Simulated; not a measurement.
# IrRh4: further runs on a relaxed guess, part 3 of 3

This session takes a relaxed cell of IrRh4 and sets out to see whether it has a gap, which orbitals make up the states near it and how charge is shared, tighten the relaxation, test it by its phonons and get its elastic tensor.

DFT PBE, scalar-relativistic, plane waves, PAW.

## 5. Changed: dispersion d3bjatm, lower_state_search light

input.yaml

```yaml
crystal:
  lattice:
    - [-3.0364757113, 3.0364757113, 1.9203892576]
    - [3.0364757113, -3.0364757113, 1.9203892576]
    - [3.0364757113, 3.0364757113, -1.9203892576]
  atoms:
    - { symbol: Ir, position: [0.0, 0.0, 0.0] }
    - { symbol: Rh, position: [0.7990466154, 0.601371339, 0.4004179544] }
    - { symbol: Rh, position: [0.2009533846, 0.398628661, 0.5995820456] }
    - { symbol: Rh, position: [0.398628661, 0.7990466154, 0.1976752763] }
    - { symbol: Rh, position: [0.601371339, 0.2009533846, 0.8023247237] }
basis:
  ecutwfc: 420
kpoints:
  mp_grid: { grid: [12, 12, 12] }
hamiltonian:
  xc: pbe
  dispersion: d3bjatm
scf:
  occupations: { method: fermi_dirac, width: 0.15 }
  lower_state_search: light
output:
  forces: true
  eigenvalues: true
  stress: true
```

On the command line:

```
> dft run input.yaml --threads 1 --pin off --max-ram 3072MiB --backend cpu --events-out ev --progress --plain --runs-dir out
```

The log of the run (excerpt; [...] marks lines left out):

```text
Warning: RAYON_NUM_THREADS=1 ignored (pool sized by the plan → 1); use --threads N
band count auto-derived: 52 (N_el = 85.0; filled up to band 43; 51 by the electrons, moments and atoms)
[...]
Pseudopotentials: kind: paw
Pseudopotential: Ir, paw, valence charge 17, recommended cutoff 420 eV (normal), Ir.paw
Pseudopotential: Rh, paw, valence charge 17, recommended cutoff 420 eV (normal), Rh.paw
Functional definition: PBE
[...]
Crystal: 5 atoms, lattice volume = 70.825 Å³
[...]
  atom   2  Rh     0.00072145    -0.00043352     0.00000000
  atom   3  Rh    -0.00072145     0.00043352     0.00000000
  atom   4  Rh    -0.00043352    -0.00072145     0.00000000
  atom   5  Rh     0.00043352     0.00072145     0.00000000
[...]
--- Stress (GPa, compression-positive) ---
       -5.842119      -0.000001       0.000000
        0.000001      -5.842119      -0.000000
        0.000000       0.000000      -5.840457
  P = ⅓ Tr σ = -5.8416 GPa (-58.416 kbar)
--- Band table (eV; the first three rows and the last of 242) ---
[...]
```

Wall time 38 s (1 thread of Arm Neoverse V2, shared host); peak memory 0.78 GiB.

```
    run     ending                                             energy change  pressure (GPa)  gap (eV)  force (eV/Å)  cycles     time
 step 4  converged                                                         0             0.0      0.00          0.00      41  4.7 min
variant  converged  -569.9 meV/atom (dispersion and other settings together)            -5.8      0.00          0.00       6     38 s
```


## 6. Zone-centre modes

input.yaml

```yaml
crystal:
  lattice:
    - [-3.0364757113, 3.0364757113, 1.9203892576]
    - [3.0364757113, -3.0364757113, 1.9203892576]
    - [3.0364757113, 3.0364757113, -1.9203892576]
  atoms:
    - { symbol: Ir, position: [0.0, 0.0, 0.0] }
    - { symbol: Rh, position: [0.7990466154, 0.601371339, 0.4004179544] }
    - { symbol: Rh, position: [0.2009533846, 0.398628661, 0.5995820456] }
    - { symbol: Rh, position: [0.398628661, 0.7990466154, 0.1976752763] }
    - { symbol: Rh, position: [0.601371339, 0.2009533846, 0.8023247237] }
basis:
  ecutwfc: 420
kpoints:
  mp_grid: { grid: [12, 12, 12] }
hamiltonian:
  xc: pbe
scf:
  occupations: { method: fermi_dirac, width: 0.15 }
output:
  eigenvalues: true
phonons:
  method: dfpt
  eigenvectors: true
```

On the command line:

```
> dft run input.yaml --threads 1 --pin off --max-ram 3072MiB --backend cpu --events-out ev --progress --plain --runs-dir out
```

The log of the run:

```text
Warning: RAYON_NUM_THREADS=1 ignored (pool sized by the plan → 1); use --threads N
band count auto-derived: 52 (N_el = 85.0; filled up to band 43; 51 by the electrons, moments and atoms)
zone centre: on kpoints.mp_grid the ground state, and the responses unless they are solved on pairs of k-points, stand on 476 of the mesh's 1728 k-points, reduced under 2 symmetry operations, with k and −k counted as one. Each operation leaves every solved displacement unchanged or reverses it
[... 9 set-up lines as earlier in the session ...]
Crystal: 5 atoms, lattice volume = 70.825 Å³
Basis set: ecut = 420 eV, 1359 PW (Γ), exchange–correlation on 64×64×64 points (8 copies of the dense FFT grid, shifted against one another)
Bands: 52, of which v1, the nominal top of the filled ones, is band 43 counted from 1 (42 counted from 0)
[... 1 set-up line as earlier in the session ...]
k-points: 476 of 1728 (irreducible under 2 space group operations, time reversal used)
[... 8 set-up lines as earlier in the session ...]
SCF iter   1: F=—  HF=-37547.178075 eV  |F-HF|=—  |Δ(HF+E_count)|=         —  Δρ=3.60e-3  dr2=4.06e-3  ethr=1.77e-3  ⟨swp⟩=5.5  Hψ=80689  notcnv=0  defer=33
preconditioner: auto → Kerker (q_TF=auto, 2.813 Å⁻¹)  [metal: Δε(μ)=0.003 eV  Ē_g=6.954 eV  σ=0.150 eV  W_gap=0.01  n_scr=16 (ndim 8)  ℏωp=29.6 eV  f_vac=0.000  D(μ)=6.55/eV (n_scr^D=86)]
SCF iter   2: F=—  HF=-37547.180903 eV  |F-HF|=—  |Δ(HF+E_count)|=   2.83e-3  Δρ=1.96e-3  dr2=1.30e-3  ethr=4.77e-6  ⟨swp⟩=2.7  Hψ=52773  notcnv=0  defer=33
SCF iter   3: F=—  HF=-37547.181392 eV  |F-HF|=—  |Δ(HF+E_count)|=   4.89e-4  Δρ=3.01e-4  dr2=1.02e-4  ethr=1.53e-6  ⟨swp⟩=2.0  Hψ=32730  notcnv=0  defer=33
SCF iter   4: F=—  HF=-37547.181383 eV  |F-HF|=—  |Δ(HF+E_count)|=   9.44e-6  Δρ=1.05e-4  dr2=5.81e-6  ethr=1.20e-7  ⟨swp⟩=2.5  Hψ=35353  notcnv=0  defer=33
SCF iter   5: F=—  HF=-37547.181384 eV  |F-HF|=—  |Δ(HF+E_count)|=   1.49e-6  Δρ=2.40e-5  dr2=3.78e-7  ethr=6.84e-9  ⟨swp⟩=2.4  Hψ=38725  notcnv=0  defer=33
SCF iter   6: F=—  HF=-37547.181384 eV  |F-HF|=—  |Δ(HF+E_count)|=   3.49e-8  Δρ=5.10e-6  dr2=1.02e-8  ethr=4.45e-10  ⟨swp⟩=2.0  Hψ=33758  notcnv=0  defer=33
SCF iter   7: F=—  HF=-37547.181384 eV  |F-HF|=—  |Δ(HF+E_count)|=   6.50e-9  Δρ=3.03e-6  dr2=2.70e-9  ethr=1.20e-11  ⟨swp⟩=2.1  Hψ=36669  notcnv=0  defer=33
SCF iter   8: F=—  HF=-37547.181384 eV  |F-HF|=—  |Δ(HF+E_count)|=  1.31e-10  Δρ=8.82e-7  dr2=2.43e-10  ethr=3.18e-12  ⟨swp⟩=2.4  Hψ=42034  notcnv=0  defer=33
SCF iter   9: F=—  HF=-37547.181384 eV  |F-HF|=—  |Δ(HF+E_count)|=  7.28e-12  Δρ=1.64e-7  dr2=1.18e-11  ethr=1.00e-12  ⟨swp⟩=1.0  Hψ=24652  notcnv=0  defer=33
SCF iter  10: F=-37547.181384 eV  HF=-37547.181384 eV  |F-HF|=7.28e-12  |Δ(HF+E_count)|=    0.00e0  Δρ=3.78e-8  dr2=8.29e-13  ethr=1.00e-12  ⟨swp⟩=5.8  Hψ=96534  notcnv=0
SCF 1 converged in 10 iterations: F = -37547.181384 eV  dr2 = 8.29e-13
DFPT response loops at Γ: preconditioner auto → Kerker (q_TF=auto, 2.813 Å⁻¹) (partly filled bands, converged f_vac=0.000); β = 1.00, the filter's whole step (`scf.mixing.beta` (0.50) is not read by the response loops under this deck's `scf.mixing.preconditioner`; to damp them name `kerker` or `kerker_dos`, under which they read `scf.mixing.beta`, and type it under 1.00, their step now; both keys bind the ground state too); Broyden in place of MSR1
the response loops of the zone centre start from zero, take more passes and end by a threshold: the memory limit or budget leaves too little room for the subspace of the ground state's own states beside the solves, or none could be made (phonons.method)
```

Wall time 24 min (1 thread of Arm Neoverse V2, shared host).

The run hit its time limit, so its numbers aren't used.

## 7. Strained cells: the elastic tensor

Edit input.yaml of step 6 so:

```diff
@@ -20,5 +20,8 @@
 output:
+  forces: true
+  stress: true
   eigenvalues: true
-phonons:
-  method: dfpt
-  eigenvectors: true
+elastic:
+  mode: relaxed_ion
+  amplitude: 0.005
+  stencil: two_point
```

On the command line:

```
> dft run input.yaml --threads 1 --pin off --max-ram 3072MiB --backend cpu --events-out ev --progress --plain --runs-dir out
```

The log of the run:

```text
Warning: RAYON_NUM_THREADS=1 ignored (pool sized by the plan → 1); use --threads N
band count auto-derived: 53 (N_el = 85.0; filled up to band 43; 51 by the electrons, moments and atoms)
[... 9 set-up lines as earlier in the session ...]
Crystal: 5 atoms, lattice volume = 70.825 Å³
Basis set: ecut = 420 eV, 1359 PW (Γ), exchange–correlation on 64×64×64 points (8 copies of the dense FFT grid, shifted against one another)
Bands: 53, of which v1, the nominal top of the filled ones, is band 43 counted from 1 (42 counted from 0)
[... 2 set-up lines as earlier in the session ...]
k-points: 242 of 1728
[... 8 set-up lines as earlier in the session ...]
SCF iter   1: F=—  HF=-37547.177755 eV  |F-HF|=—  |Δ(HF+E_count)|=         —  Δρ=3.60e-3  dr2=4.06e-3  ethr=1.77e-3  ⟨swp⟩=5.7  Hψ=41970  notcnv=0  defer=72
preconditioner: auto → Kerker (q_TF=auto, 2.813 Å⁻¹)  [metal: Δε(μ)=0.003 eV  Ē_g=7.647 eV  σ=0.150 eV  W_gap=0.01  n_scr=16 (ndim 8)  ℏωp=29.6 eV  f_vac=0.000  D(μ)=6.55/eV (n_scr^D=86)]
SCF iter   2: F=—  HF=-37547.180905 eV  |F-HF|=—  |Δ(HF+E_count)|=   3.15e-3  Δρ=1.96e-3  dr2=1.30e-3  ethr=4.78e-6  ⟨swp⟩=2.7  Hψ=27192  notcnv=0  defer=72
SCF iter   3: F=—  HF=-37547.181394 eV  |F-HF|=—  |Δ(HF+E_count)|=   4.89e-4  Δρ=3.04e-4  dr2=1.04e-4  ethr=1.53e-6  ⟨swp⟩=2.0  Hψ=16704  notcnv=0  defer=72
SCF iter   4: F=—  HF=-37547.181384 eV  |F-HF|=—  |Δ(HF+E_count)|=   9.66e-6  Δρ=1.07e-4  dr2=6.06e-6  ethr=1.22e-7  ⟨swp⟩=2.5  Hψ=18124  notcnv=0  defer=72
SCF iter   5: F=—  HF=-37547.181384 eV  |F-HF|=—  |Δ(HF+E_count)|=   2.56e-7  Δρ=2.43e-5  dr2=3.78e-7  ethr=7.13e-9  ⟨swp⟩=2.4  Hψ=19385  notcnv=0  defer=72
SCF iter   6: F=—  HF=-37547.181384 eV  |F-HF|=—  |Δ(HF+E_count)|=   3.55e-8  Δρ=5.16e-6  dr2=1.06e-8  ethr=4.45e-10  ⟨swp⟩=2.0  Hψ=17179  notcnv=0  defer=72
SCF iter   7: F=—  HF=-37547.181384 eV  |F-HF|=—  |Δ(HF+E_count)|=   6.71e-9  Δρ=3.08e-6  dr2=2.76e-9  ethr=1.25e-11  ⟨swp⟩=2.1  Hψ=18677  notcnv=0  defer=72
SCF iter   8: F=—  HF=-37547.181384 eV  |F-HF|=—  |Δ(HF+E_count)|=  1.16e-10  Δρ=8.81e-7  dr2=2.43e-10  ethr=3.25e-12  ⟨swp⟩=2.4  Hψ=21451  notcnv=0  defer=72
SCF iter   9: F=—  HF=-37547.181384 eV  |F-HF|=—  |Δ(HF+E_count)|=  7.28e-12  Δρ=1.61e-7  dr2=1.13e-11  ethr=2.86e-13 (applied; sched 1.00e-12)  ⟨swp⟩=2.0  Hψ=18180  notcnv=0  defer=112
SCF iter  10: F=—  HF=-37547.181384 eV  |F-HF|=—  |Δ(HF+E_count)|=    0.00e0  Δρ=3.71e-8  dr2=7.28e-13  ethr=1.33e-14 (applied; sched 1.00e-12)  ⟨swp⟩=2.1  Hψ=17949  notcnv=0  defer=154
SCF iter  11: F=-37547.181384 eV  HF=-37547.181384 eV  |F-HF|=7.28e-12  |Δ(HF+E_count)|=    0.00e0  Δρ=1.07e-8  dr2=3.62e-14  ethr=1.00e-12  ⟨swp⟩=6.6  Hψ=42960  notcnv=0
SCF 1 converged in 11 iterations: F = -37547.181384 eV  dr2 = 3.62e-14
Crystal: 5 atoms, lattice volume = 70.471 Å³
Symmetry: 4 space group operations
k-points: 476 of 1728
[... 2 set-up lines as earlier in the session ...]
iter 1 solved again at ethr=2.63e-4 eV; its pass at ethr=3.10e-3 eV (dr2=2.23e-1 eV) is discarded
SCF iter   1: F=—  HF=-37547.254881 eV  |F-HF|=—  |Δ(HF+E_count)|=         —  Δρ=2.25e-2  dr2=2.28e-1  ethr=2.63e-4  ⟨swp⟩=1.3  Hψ=105167  notcnv=0
preconditioner: auto → Kerker (q_TF=auto, 2.815 Å⁻¹)  [metal: Δε(μ)=0.001 eV  Ē_g=7.701 eV  σ=0.150 eV  W_gap=0.00  n_scr=16 (ndim 8)  ℏωp=29.7 eV  f_vac=0.000  D(μ)=6.37/eV (n_scr^D=70)]
SCF iter   2: F=—  HF=-37547.187970 eV  |F-HF|=—  |Δ(HF+E_count)|=   6.69e-2  Δρ=8.20e-3  dr2=3.33e-2  ethr=2.63e-4  ⟨swp⟩=2.2  Hψ=39396  notcnv=0
SCF iter   3: F=—  HF=-37547.178293 eV  |F-HF|=—  |Δ(HF+E_count)|=   9.68e-3  Δρ=2.00e-3  dr2=8.81e-4  ethr=3.92e-5  ⟨swp⟩=2.0  Hψ=45102  notcnv=0
SCF iter   4: F=—  HF=-37547.178817 eV  |F-HF|=—  |Δ(HF+E_count)|=   5.24e-4  Δρ=2.20e-4  dr2=3.03e-5  ethr=1.04e-6  ⟨swp⟩=2.0  Hψ=27761  notcnv=0
SCF iter   5: F=—  HF=-37547.178811 eV  |F-HF|=—  |Δ(HF+E_count)|=   6.26e-6  Δρ=6.67e-5  dr2=2.60e-6  ethr=3.57e-8  ⟨swp⟩=2.1  Hψ=35304  notcnv=0
SCF iter   6: F=—  HF=-37547.178812 eV  |F-HF|=—  |Δ(HF+E_count)|=   1.23e-6  Δρ=1.14e-5  dr2=4.42e-8  ethr=3.06e-9  ⟨swp⟩=2.3  Hψ=39559  notcnv=0
SCF iter   7: F=—  HF=-37547.178812 eV  |F-HF|=—  |Δ(HF+E_count)|=   1.54e-9  Δρ=3.54e-6  dr2=2.70e-9  ethr=5.19e-11  ⟨swp⟩=2.6  Hψ=45805  notcnv=0
SCF iter   8: F=—  HF=-37547.178812 eV  |F-HF|=—  |Δ(HF+E_count)|=  1.96e-10  Δρ=7.47e-7  dr2=2.70e-10  ethr=3.17e-12  ⟨swp⟩=1.1  Hψ=27055  notcnv=0
SCF iter   9: F=—  HF=-37547.178812 eV  |F-HF|=—  |Δ(HF+E_count)|=    0.00e0  Δρ=1.93e-7  dr2=1.39e-11  ethr=3.18e-13 (applied; sched 1.00e-12)  ⟨swp⟩=2.0  Hψ=39749  notcnv=0
SCF iter  10: F=—  HF=-37547.178812 eV  |F-HF|=—  |Δ(HF+E_count)|=  1.46e-11  Δρ=6.45e-8  dr2=1.02e-12  ethr=1.64e-14 (applied; sched 1.00e-12)  ⟨swp⟩=2.7  Hψ=40929  notcnv=0
SCF iter  11: F=-37547.178812 eV  HF=-37547.178812 eV  |F-HF|=7.28e-12  |Δ(HF+E_count)|=  7.28e-12  Δρ=1.17e-8  dr2=5.85e-14  ethr=1.00e-12  ⟨swp⟩=4.0  Hψ=79529  notcnv=0
SCF 2 converged in 11 iterations: F = -37547.178812 eV  dr2 = 5.85e-14
relax step   1: F+E_penalty+E_count = -37547.17881217 eV  Δ(F+E_penalty+E_count) = +0.000e0 eV  max|allowed force component| = 1.030e-2 eV/Å  Δτ_max = 0.0000 Å  (11 SCF iters, accepted)
[... 1 set-up line as earlier in the session ...]
iter 1 solved again at ethr=4.04e-9 eV; its pass at ethr=3.10e-3 eV (dr2=3.43e-6 eV) is discarded
SCF iter   1: F=—  HF=-37547.178824 eV  |F-HF|=—  |Δ(HF+E_count)|=         —  Δρ=1.48e-4  dr2=3.85e-6  ethr=4.04e-9  ⟨swp⟩=2.3  Hψ=84791  notcnv=0
preconditioner: auto → Kerker (q_TF=auto, 2.815 Å⁻¹)  [metal: Δε(μ)=0.002 eV  Ē_g=7.693 eV  σ=0.150 eV  W_gap=0.00  n_scr=16 (ndim 8)  ℏωp=29.7 eV  f_vac=0.000  D(μ)=6.49/eV (n_scr^D=78)]
SCF iter   2: F=—  HF=-37547.178822 eV  |F-HF|=—  |Δ(HF+E_count)|=   2.22e-6  Δρ=7.91e-5  dr2=1.21e-6  ethr=4.04e-9  ⟨swp⟩=1.0  Hψ=24880  notcnv=0
SCF iter   3: F=—  HF=-37547.178821 eV  |F-HF|=—  |Δ(HF+E_count)|=   1.41e-7  Δρ=1.12e-5  dr2=4.45e-8  ethr=1.42e-9  ⟨swp⟩=2.1  Hψ=35305  notcnv=0
SCF iter   4: F=—  HF=-37547.178821 eV  |F-HF|=—  |Δ(HF+E_count)|=   5.35e-9  Δρ=2.40e-6  dr2=2.46e-9  ethr=5.24e-11  ⟨swp⟩=2.3  Hψ=42686  notcnv=0
SCF iter   5: F=—  HF=-37547.178821 eV  |F-HF|=—  |Δ(HF+E_count)|=  3.64e-11  Δρ=5.61e-7  dr2=3.26e-10  ethr=2.89e-12  ⟨swp⟩=1.1  Hψ=25616  notcnv=0
SCF iter   6: F=—  HF=-37547.178821 eV  |F-HF|=—  |Δ(HF+E_count)|=  8.00e-11  Δρ=2.72e-7  dr2=2.65e-11  ethr=3.83e-13 (applied; sched 1.00e-12)  ⟨swp⟩=2.0  Hψ=34907  notcnv=0
SCF iter   7: F=—  HF=-37547.178821 eV  |F-HF|=—  |Δ(HF+E_count)|=    0.00e0  Δρ=4.83e-8  dr2=1.44e-12  ethr=3.11e-14 (applied; sched 1.00e-12)  ⟨swp⟩=2.7  Hψ=41670  notcnv=0  defer=329
SCF iter   8: F=—  HF=-37547.178821 eV  |F-HF|=—  |Δ(HF+E_count)|=  7.28e-12  Δρ=1.77e-8  dr2=1.11e-13  ethr=1.69e-15 (applied; sched 1.00e-12)  ⟨swp⟩=2.0  Hψ=35832  notcnv=0  defer=348
SCF iter   9: F=-37547.178821 eV  HF=-37547.178821 eV  |F-HF|=7.28e-12  |Δ(HF+E_count)|=  7.28e-12  Δρ=4.57e-9  dr2=8.86e-15  ethr=1.00e-12  ⟨swp⟩=3.0  Hψ=68395  notcnv=0
SCF 3 converged in 9 iterations: F = -37547.178821 eV  dr2 = 8.86e-15
relax step   2: F+E_penalty+E_count = -37547.17882137 eV  Δ(F+E_penalty+E_count) = -9.196e-6 eV  max|allowed force component| = 2.073e-3 eV/Å  Δτ_max = 0.0009 Å  (9 SCF iters, accepted)
SCF iter   1: F=—  HF=-37547.178824 eV  |F-HF|=—  |Δ(HF+E_count)|=         —  Δρ=3.16e-5  dr2=1.81e-7  ethr=2.01e-9  ⟨swp⟩=5.9  Hψ=74427  notcnv=0
SCF iter   2: F=—  HF=-37547.178822 eV  |F-HF|=—  |Δ(HF+E_count)|=   1.86e-6  Δρ=1.71e-5  dr2=6.01e-8  ethr=2.13e-10  ⟨swp⟩=1.0  Hψ=29036  notcnv=0
SCF iter   3: F=—  HF=-37547.178822 eV  |F-HF|=—  |Δ(HF+E_count)|=   8.85e-9  Δρ=2.86e-6  dr2=1.91e-9  ethr=7.07e-11  ⟨swp⟩=2.1  Hψ=37409  notcnv=0
SCF iter   4: F=—  HF=-37547.178822 eV  |F-HF|=—  |Δ(HF+E_count)|=  7.28e-11  Δρ=9.15e-7  dr2=2.18e-10  ethr=2.24e-12  ⟨swp⟩=2.6  Hψ=45877  notcnv=0
SCF iter   5: F=—  HF=-37547.178822 eV  |F-HF|=—  |Δ(HF+E_count)|=  1.46e-11  Δρ=3.08e-7  dr2=3.78e-11  ethr=2.56e-13 (applied; sched 1.00e-12)  ⟨swp⟩=1.0  Hψ=24880  notcnv=0
SCF iter   6: F=—  HF=-37547.178822 eV  |F-HF|=—  |Δ(HF+E_count)|=    0.00e0  Δρ=7.69e-8  dr2=2.48e-12  ethr=4.44e-14 (applied; sched 1.00e-12)  ⟨swp⟩=2.6  Hψ=39490  notcnv=0  defer=88
SCF iter   7: F=—  HF=-37547.178822 eV  |F-HF|=—  |Δ(HF+E_count)|=  7.28e-12  Δρ=2.18e-8  dr2=1.96e-13  ethr=2.92e-15 (applied; sched 1.00e-12)  ⟨swp⟩=2.5  Hψ=36080  notcnv=0  defer=348
SCF iter   8: F=-37547.178822 eV  HF=-37547.178822 eV  |F-HF|=7.28e-12  |Δ(HF+E_count)|=  7.28e-12  Δρ=3.30e-9  dr2=4.40e-15  ethr=1.00e-12  ⟨swp⟩=3.9  Hψ=70512  notcnv=0
SCF 4 converged in 8 iterations: F = -37547.178822 eV  dr2 = 4.40e-15
relax step   3: F+E_penalty+E_count = -37547.17882198 eV  Δ(F+E_penalty+E_count) = -6.190e-7 eV  max|allowed force component| = 8.090e-5 eV/Å  Δτ_max = 0.0002 Å  (8 SCF iters, accepted)
[... 14 lines left out ...]
relax step   4: F+E_penalty+E_count = -37547.17882199 eV  Δ(F+E_penalty+E_count) = -5.020e-10 eV  max|allowed force component| = 4.660e-6 eV/Å  Δτ_max = 0.0000 Å  (9 SCF iters, accepted)
[... 32 lines left out ...]
relax step   1: F+E_penalty+E_count = -37547.17888221 eV  Δ(F+E_penalty+E_count) = +0.000e0 eV  max|allowed force component| = 9.915e-3 eV/Å  Δτ_max = 0.0000 Å  (11 SCF iters, accepted)
[... 11 lines left out ...]
relax step   2: F+E_penalty+E_count = -37547.17889187 eV  Δ(F+E_penalty+E_count) = -9.661e-6 eV  max|allowed force component| = 9.831e-4 eV/Å  Δτ_max = 0.0007 Å  (8 SCF iters, accepted)
SCF iter   1: F=—  HF=-37547.178894 eV  |F-HF|=—  |Δ(HF+E_count)|=         —  Δρ=1.14e-5  dr2=2.20e-8  ethr=2.66e-10  ⟨swp⟩=6.2  Hψ=109238  notcnv=0
SCF iter   2: F=—  HF=-37547.178892 eV  |F-HF|=—  |Δ(HF+E_count)|=   1.91e-6  Δρ=6.15e-6  dr2=7.18e-9  ethr=2.58e-11  ⟨swp⟩=2.2  Hψ=40250  notcnv=0
SCF iter   3: F=—  HF=-37547.178892 eV  |F-HF|=—  |Δ(HF+E_count)|=  5.60e-10  Δρ=9.14e-7  dr2=3.48e-10  ethr=8.45e-12  ⟨swp⟩=2.1  Hψ=37061  notcnv=0
SCF iter   4: F=—  HF=-37547.178892 eV  |F-HF|=—  |Δ(HF+E_count)|=  1.46e-11  Δρ=2.21e-7  dr2=2.22e-11  ethr=4.09e-13 (applied; sched 1.00e-12)  ⟨swp⟩=2.2  Hψ=39718  notcnv=0
SCF iter   5: F=—  HF=-37547.178892 eV  |F-HF|=—  |Δ(HF+E_count)|=  1.46e-11  Δρ=6.88e-8  dr2=3.65e-12  ethr=2.61e-14 (applied; sched 1.00e-12)  ⟨swp⟩=1.4  Hψ=29392  notcnv=0  defer=294
SCF iter   6: F=—  HF=-37547.178892 eV  |F-HF|=—  |Δ(HF+E_count)|=    0.00e0  Δρ=2.41e-8  dr2=1.86e-13  ethr=4.29e-15 (applied; sched 1.00e-12)  ⟨swp⟩=2.0  Hψ=34181  notcnv=0  defer=338
iter 7 did not close the SCF: its close was put off for the readings that it lacked (scf_convergence_deferred on its scf_iter line)
SCF iter   7: F=-37547.178892 eV  HF=-37547.178892 eV  |F-HF|=1.46e-11  |Δ(HF+E_count)|=    0.00e0  Δρ=4.96e-9  dr2=1.30e-14  ethr=2.19e-16 (applied; sched 1.00e-12)  ⟨swp⟩=2.5  Hψ=37110  notcnv=0  defer=338
iter 8 did not close the SCF: its close was put off for the readings that it lacked (scf_convergence_deferred on its scf_iter line)
SCF iter   8: F=-37547.178892 eV  HF=-37547.178892 eV  |F-HF|=0.00e0  |Δ(HF+E_count)|=  7.28e-12  Δρ=1.42e-9  dr2=8.13e-16  ethr=1.18e-16 (applied; sched 1.00e-12)  ⟨swp⟩=1.0  Hψ=24890  notcnv=0  defer=338
iter 9 did not close the SCF: its close was put off for the readings that it lacked (scf_convergence_deferred on its scf_iter line)
SCF iter   9: F=-37547.178892 eV  HF=-37547.178892 eV  |F-HF|=0.00e0  |Δ(HF+E_count)|=  7.28e-12  Δρ=5.27e-10  dr2=1.01e-16  ethr=1.18e-16 (applied; sched 1.00e-12)  ⟨swp⟩=1.0  Hψ=24890  notcnv=0  defer=338
iter 10 did not close the SCF: its close was put off for the readings that it lacked (scf_convergence_deferred on its scf_iter line)
SCF iter  10: F=-37547.178892 eV  HF=-37547.178892 eV  |F-HF|=1.46e-11  |Δ(HF+E_count)|=    0.00e0  Δρ=1.31e-10  dr2=8.59e-18  ethr=1.18e-16 (applied; sched 1.00e-12)  ⟨swp⟩=1.0  Hψ=24890  notcnv=0  defer=338
SCF iter  11: F=-37547.178892 eV  HF=-37547.178892 eV  |F-HF|=0.00e0  |Δ(HF+E_count)|=    0.00e0  Δρ=4.78e-11  dr2=8.82e-19  ethr=1.00e-12  ⟨swp⟩=1.0  Hψ=52022  notcnv=0
SCF 9 converged in 11 iterations: F = -37547.178892 eV  dr2 = 8.82e-19
relax step   3: F+E_penalty+E_count = -37547.17889195 eV  Δ(F+E_penalty+E_count) = -8.618e-8 eV  max|allowed force component| = 5.515e-6 eV/Å  Δτ_max = 0.0001 Å  (11 SCF iters, accepted)
```

It took 15 min on 1 thread of Arm Neoverse V2, shared host.

The run hit its time limit, so its numbers aren't used.

## 8. Summary of results

This closing draws on all 3 parts.

```
                 quantity                 value
                      gap          none (metal)
states at the Fermi level  6.85 per eV per cell
            Bader charges  Ir -0.14, Rh +0.03 e
```

What this shows: Bands cross the Fermi level: a metal at this level of theory. Of the projected weight within 0.25 eV of the Fermi level, the largest part is Rh 4d (80 %). Bader charges go up to 0.1 e. These runs have no spin-orbit coupling; with Ir it would split and shift bands.
